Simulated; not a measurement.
# V (bcc type): how the settings move a relaxation

Aim: see which settings change the result for V (bcc type), by how much, and at what cost.

Computed with an electronic-structure code (reference: DFT, PBEsol, PAW with the program's default frozen-core files, scalar-relativistic, unless a step's input says otherwise).

## (1) The structure to begin with

Symmetry: Im-3m, No. 229, cubic system. The conventional cell has a = 2.960 Å, b = 2.960 Å, c = 2.960 Å, α = 90.00°, β = 90.00°, γ = 90.00°. Around V (site symmetry m-3m) lie 8 V at 2.56 Å.

Coordinates:

```
CELL_PARAMETERS angstrom
-1.47988 1.47988 1.47988
1.47988 -1.47988 1.47988
1.47988 1.47988 -1.47988
ATOMIC_POSITIONS crystal
V 0.00000 0.00000 0.00000
```

## (2) The reference run

Contents of input.yaml:

```yaml
crystal:
  lattice:
    - [-1.4798794642, 1.4798794642, 1.4798794642]
    - [1.4798794642, -1.4798794642, 1.4798794642]
    - [1.4798794642, 1.4798794642, -1.4798794642]
  atoms:
    - { symbol: V, position: [0.0, 0.0, 0.0] }
kpoints:
  mp_grid: { grid: [21, 21, 21] }
scf:
  occupations: { method: fermi_dirac, width: 0.05 }
hamiltonian:
  xc: pbesol
  pseudopotentials: { kind: paw }
output:
  forces: true
  stress: true
relax:
  f_tol: 0.005
  max_steps: 40
  cell: {}
```

Command:

```sh
dft run input.yaml --threads 1 --pin off --max-ram 3584MiB --backend cpu --events-out ev --progress --plain --runs-dir out
```

From the output:

```text
[...]
Basis set: ecut = 420 eV, 249 PW (Γ), exchange–correlation on 36×36×36 points (8 copies of the dense FFT grid, shifted against one another)
[...]
k-points: 286 of 9261
[...]
SCF iter   1: F=—  HF=-2885.299008 eV  |F-HF|=—  |Δ(HF+E_count)|=         —  Δρ=1.01e-2  dr2=7.04e-3  ethr=1.77e-3  ⟨swp⟩=4.0  Hψ=15498  notcnv=0
preconditioner: auto → none  [metal: Δε(μ)=0.008 eV  Ē_g=7.043 eV  σ=0.050 eV  W_gap=0.04  n_scr=0 (ndim 8)  ℏωp=23.1 eV  f_vac=0.000  D(μ)=1.71/eV (n_scr^D=18)]
SCF iter   2: F=—  HF=-2885.297412 eV  |F-HF|=—  |Δ(HF+E_count)|=   1.60e-3  Δρ=4.26e-3  dr2=1.33e-3  ethr=5.41e-5  ⟨swp⟩=3.0  Hψ=8394  notcnv=0  defer=26
[...]
relax step   1: F+E_penalty+E_count = -2885.29705398 eV  Δ(F+E_penalty+E_count) = +0.000e0 eV  max|allowed force component| = 0.000e0 eV/Å  Δτ_max = 0.0000 Å  P = -0.188 GPa  Ω = 12.964 Å³  (6 SCF iters, dr2 threshold 1.00e-7 eV, accepted)
[...]
relax step   2: F+E_penalty+E_count = -2885.29706671 eV  Δ(F+E_penalty+E_count) = -1.273e-5 eV  max|allowed force component| = 0.000e0 eV/Å  Δτ_max = 0.0000 Å  P = -0.000 GPa  Ω = 12.952 Å³  energy of the carried Pulay correction = +5.493e-6 eV  (3 SCF iters, 
[...]
SCF iter   4: F=—  HF=-2885.297062 eV  |F-HF|=—  |Δ(HF+E_count)|=  2.73e-12  Δρ=1.07e-6  dr2=1.13e-10  ethr=1.00e-12  ⟨swp⟩=4.9  Hψ=10608  notcnv=0
SCF iter   5: F=-2885.297062 eV  HF=-2885.297062 eV  |F-HF|=4.55e-13  |Δ(HF+E_count)|=  3.41e-11  Δρ=2.46e-8  dr2=3.55e-14  ethr=1.00e-12  ⟨swp⟩=3.0  Hψ=12044  notcnv=0
[...]
relax step   3: F+E_penalty+E_count = -2885.29706182 eV  Δ(F+E_penalty+E_count) = +4.892e-6 eV  max|allowed force component| = 0.000e0 eV/Å  Δτ_max = 0.0000 Å  P = -0.002 GPa  Ω = 12.952 Å³  stress off target by 1.54e-3 GPa  SCF on the basis re-selected at thi
[...]
SCF converged after 5 iterations
Free energy (F): -2885.297062 eV
[...]
E sigma→0 (E₀):  -2885.290025 eV
[...]
Fermi energy:    17.160315 eV
[...]
  P = ⅓ Tr σ = -0.0015 GPa (-0.015 kbar)
--- Relaxed structure (2 steps of the walk, 2 accepted, 1 SCFs on fresh bases) ---
[...]
```

It took 3.4 s on 1 thread of Intel Xeon 6975P-C (Granite Rapids), shared host; peak memory 0.37 GiB.

## (3) Changing settings: symmetry.detect false

input.yaml, as its differences from that of step 2:

```diff
@@ -7,2 +7,3 @@
     - { symbol: V, position: [0.0, 0.0, 0.0] }
+  symmetry: { detect: false }
 kpoints:
```

Command:

```sh
dft run input.yaml --threads 1 --pin off --max-ram 3584MiB --backend cpu --events-out ev --progress --plain --runs-dir out
```

The log of the run, cut to the lines that bear on the results:

```text
[...]
Pseudopotentials: kind: paw
Pseudopotential: V, paw, valence charge 13, recommended cutoff 420 eV (normal)
Functional definition: PBEsol
[...]
Crystal: 1 atoms, lattice volume = 12.964 Å³
Basis set: ecut = 420 eV, 249 PW (Γ), exchange–correlation on 36×36×36 points (8 copies of the dense FFT grid, shifted against one another)
Bands: 11, of which v1, the nominal top of the filled ones, is band 7 counted from 1 (6 counted from 0)
Symmetry: 1 space group operations
k-points: 4631 of 9261 (time reversal used)
[...]
SCF iter   1: F=—  HF=-2885.299009 eV  |F-HF|=—  |Δ(HF+E_count)|=         —  Δρ=1.01e-2  dr2=7.04e-3  ethr=1.77e-3  ⟨swp⟩=4.0  Hψ=251994  notcnv=0
[...]
relax step   1: F+E_penalty+E_count = -2885.29705398 eV  Δ(F+E_penalty+E_count) = +0.000e0 eV  max|allowed force component| = 0.000e0 eV/Å  Δτ_max = 0.0000 Å  P = -0.188 GPa  Ω = 12.964 Å³  (6 SCF iters, dr2 threshold 1.00e-7 eV, accepted)
[...]
relax step   2: F+E_penalty+E_count = -2885.29706671 eV  Δ(F+E_penalty+E_count) = -1.273e-5 eV  max|allowed force component| = 0.000e0 eV/Å  Δτ_max = 0.0000 Å  P = -0.000 GPa  Ω = 12.952 Å³  energy of the carried Pulay correction = +5.493e-6 eV  (3 SCF iters, dr2 threshold 8.82e-8 eV, accepted)
[...]
relax step   3: F+E_penalty+E_count = -2885.29706182 eV  Δ(F+E_penalty+E_count) = +4.892e-6 eV  max|allowed force component| = 0.000e0 eV/Å  Δτ_max = 0.0000 Å  P = -0.002 GPa  Ω = 12.952 Å³  stress off target by 1.54e-3 GPa  SCF on the basis re-selected at this cell (its energy is not [...]
SCF converged after 5 iterations
Free energy (F): -2885.297062 eV
[...]
E sigma→0 (E₀):  -2885.290025 eV
Entropy (-TS):   -0.014075 eV (-14.075 meV/atom)
Fermi energy:    17.160316 eV
[...]
--- Forces (eV/Å), atoms counted from 1 ---
  atom   1  V     -0.00000000     0.00000000     0.00000000
[...]
--- Stress (GPa, compression-positive) ---
       -0.001540       0.000000       0.000000
        0.000000      -0.001539      -0.000000
        0.000000      -0.000000      -0.001539
  P = ⅓ Tr σ = -0.0015 GPa (-0.015 kbar)
--- Relaxed structure (2 steps of the walk, 2 accepted, 1 SCFs on fresh bases) ---
  F+E_penalty+E_count = -2885.29706182 eV   max|allowed force component| = 0.000e0 eV/Å   (the final SCF, on the basis selected at the relaxed cell)
  cell:  # Å, volume = 12.9517 Å³
    - [-1.479413172075366, 1.4794131741115475, 1.4794131671237956]
    - [1.4794131654199965, -1.4794131566111268, 1.4794131429680053]
    - [1.4794131575019285, 1.4794131420376893, -1.479413149623375]
  atoms:
    - { symbol: V, position: [0.0, 0.0, 0.0] }
```

Wall time 78 s (1 thread of Intel Xeon 6975P-C (Granite Rapids), shared host); peak memory 1.3 GiB.

Energy and cycle count are those of the reference, so the change (use of symmetry) left the result and the number of cycles as they were. Cost: 78 s against 3.4 s.

## (4) Comparison

```
                     run     ending  energy change  pressure (GPa)  gap (eV)  force (eV/Å)  cycles   time
               reference  converged              0             0.0      0.00          0.00      14  3.4 s
1: symmetry.detect false  converged   0.0 meV/atom             0.0      0.00          0.00      14   78 s
```

**Reading.** Energy and cycle count are those of the reference, so the change (use of symmetry) left the result and the number of cycles as they were. Cost: 78 s against 3.4 s.
